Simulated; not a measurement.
**CH3ClGeO: single point in a Gaussian basis**

The task is a single point in a Gaussian basis, for CH3ClGeO. SMILES: [Cl][GeH]1[CH2][O]1.

All numbers are computed with an electronic-structure code through its Python package. Level of theory: CAM-B3LYP/def2-SVP.

## 1. The system

Bond lengths: Cl1–Ge2 2.126 Å, Ge2–C3 1.895 Å, Ge2–O4 1.875 Å, C3–O4 1.320 Å, Ge2–H5 1.565 Å, C3–H6 1.144 Å, C3–H7 1.104 Å. Angles: Cl1–Ge2–C3 113.7°, Cl1–Ge2–O4 108.9°, Cl1–Ge2–H5 120.8°, C3–Ge2–O4 41.0°, C3–Ge2–H5 123.8°, O4–Ge2–H5 105.2°, Ge2–C3–O4 68.7°, Ge2–C3–H6 115.9°, Ge2–C3–H7 119.1°, O4–C3–H6 108.6°, O4–C3–H7 115.7°, H6–C3–H7 118.2°, Ge2–O4–C3 70.3°.

No structure file is read: the coordinates are typed or built in the script.

## 2. The code

File energy.py:

```python
import dft as az


def main() -> None:
    geometry_ang = [
        ("Cl", [-2.5651, 0.0241, -0.1254]),
        ("Ge", [-0.5382, 0.4622, -0.5953]),
        ("C", [0.6986, -0.1808, 0.6887]),
        ("O", [0.5023, -1.0643, -0.2725]),
        ("H", [-0.1339, 0.9389, -2.0306]),
        ("H", [1.7646, 0.2239, 0.6006]),
        ("H", [0.3329, -0.472, 1.6887]),
    ]
    system = az.Crystal.molecule()
    for symbol, xyz in geometry_ang:
        system = system.atom(symbol, xyz)

    calculation = (
        system.calculation()
        .basis(gaussian="def2-SVP")
        .functional("cam_b3lyp")
    )
    trace = []
    out = calculation.session().plan().execute(on_event=trace.append)
    data = out.report
    for event in trace:
        if event["event"] == "mean_field_evaluation" and event["data"]["evaluation"] <= 25:
            print("pass {evaluation:3d}  E = {energy_ev:.6f} eV  gradient {gradient_ev:.1e}".format(**event["data"]))

    print(f"E = {data['free_energy_ev']:.6f} eV = {data['free_energy_ev'] / 27.211386246:.7f} Ha")
    print("converged:", data["converged"], " doubts:", data["published_state_doubts"] or "none")


if __name__ == "__main__":
    main()
```

## 3. The run

Command:

```sh
> python energy.py
```

Log:

```text
pass   1  E = -72155.396871 eV  gradient 5.4e+01
pass   2  E = -72135.444301 eV  gradient 1.1e+02
pass   3  E = -72161.545030 eV  gradient 9.5e+00
pass   4  E = -72161.672821 eV  gradient 6.1e+00
pass   5  E = -72161.736161 eV  gradient 1.0e+00
pass   6  E = -72161.736218 eV  gradient 1.0e+00
pass   7  E = -72161.837554 eV  gradient 1.2e+00
pass   8  E = -72161.840964 eV  gradient 3.5e-01
pass   9  E = -72161.841334 eV  gradient 1.3e-01
pass  10  E = -72161.841396 eV  gradient 3.8e-02
pass  11  E = -72161.841399 eV  gradient 3.8e-02
pass  12  E = -72161.841405 eV  gradient 1.3e-02
pass  13  E = -72161.841406 eV  gradient 3.2e-03
pass  14  E = -72161.841406 eV  gradient 7.0e-04
pass  15  E = -72161.841406 eV  gradient 7.1e-04
pass  16  E = -72161.841406 eV  gradient 2.1e-04
pass  17  E = -72161.841406 eV  gradient 5.7e-05
pass  18  E = -72161.841406 eV  gradient 5.7e-05
pass  19  E = -72161.841406 eV  gradient 5.7e-05
E = -72161.841509 eV = -2651.8987624 Ha
converged: True  doubts: none
```

Run time: 4.2 s. Hardware: 1 thread of Arm Neoverse V2, shared host; peak memory 0.27 GiB.

## 4. What the engine kept of the run

From the engine's report, whether the script printed it or not:

```csv
item,value
SCF cycles in all,19
orbitals,93
total energy (eV),-72161.84151
```

## 5. The same input on the command line

The engine's input of that run, saved to a file, gives the whole log.

File input.yaml:

```yaml
crystal:
  periodic: [false, false, false]
  atoms:
    - { symbol: Cl, position_ang: [-2.5651, 0.0241, -0.1254] }
    - { symbol: Ge, position_ang: [-0.5382, 0.4622, -0.5953] }
    - { symbol: C, position_ang: [0.6986, -0.1808, 0.6887] }
    - { symbol: O, position_ang: [0.5023, -1.0643, -0.2725] }
    - { symbol: H, position_ang: [-0.1339, 0.9389, -2.0306] }
    - { symbol: H, position_ang: [1.7646, 0.2239, 0.6006] }
    - { symbol: H, position_ang: [0.3329, -0.472, 1.6887] }
basis:
  gaussian: { orbitals: def2-SVP }
hamiltonian:
  xc: cam_b3lyp
```

Command:

```sh
> dft run input.yaml --threads 1 --pin off --max-ram 4096MiB --backend cpu --events-out ev --progress --plain --runs-dir out
```

Log (excerpt; [...] marks lines left out):

```text
Warning: RAYON_NUM_THREADS=1 ignored (pool sized by the plan → 1); use --threads N
[...]
Functional definition: CAM-B3LYP
[...]
901 factors; integrals over basis functions are off by at most 1.2e-3 eV
252 factors; integrals over basis functions are off by at most 6.9e-6 eV
[...]
mean field -72161.84140626 eV, -2651.8987586270 hartree, gradient 5.7e-5 eV, S^2 0.000000; 0 other end points of the search recorded, 0 dependent functions left out
reference -72161.84150934 eV, -2651.8987624152 hartree; 33, 33 occupied and 60, 60 virtual orbitals, 901 factors
Total energy: -72161.84150934 eV, -2651.8987624152 hartree
```

Run time: 3.7 s. Hardware: 1 thread of Arm Neoverse V2, shared host; peak memory 0.2 GiB.

Script and command line differ by 0.000 meV in the energy.

## 6. Summary of results

| quantity | value |
| --- | --- |
| total energy | -72161.8415 eV |

**Reading.** The run converged in 19 cycles with 93 orbitals. Reading the output:
- The geometry is a force-field or estimated start, not a minimum of this method, and the basis set is short of its limit.
- Early passes use coarser integrals and grids, so their energies can't be compared with the last.
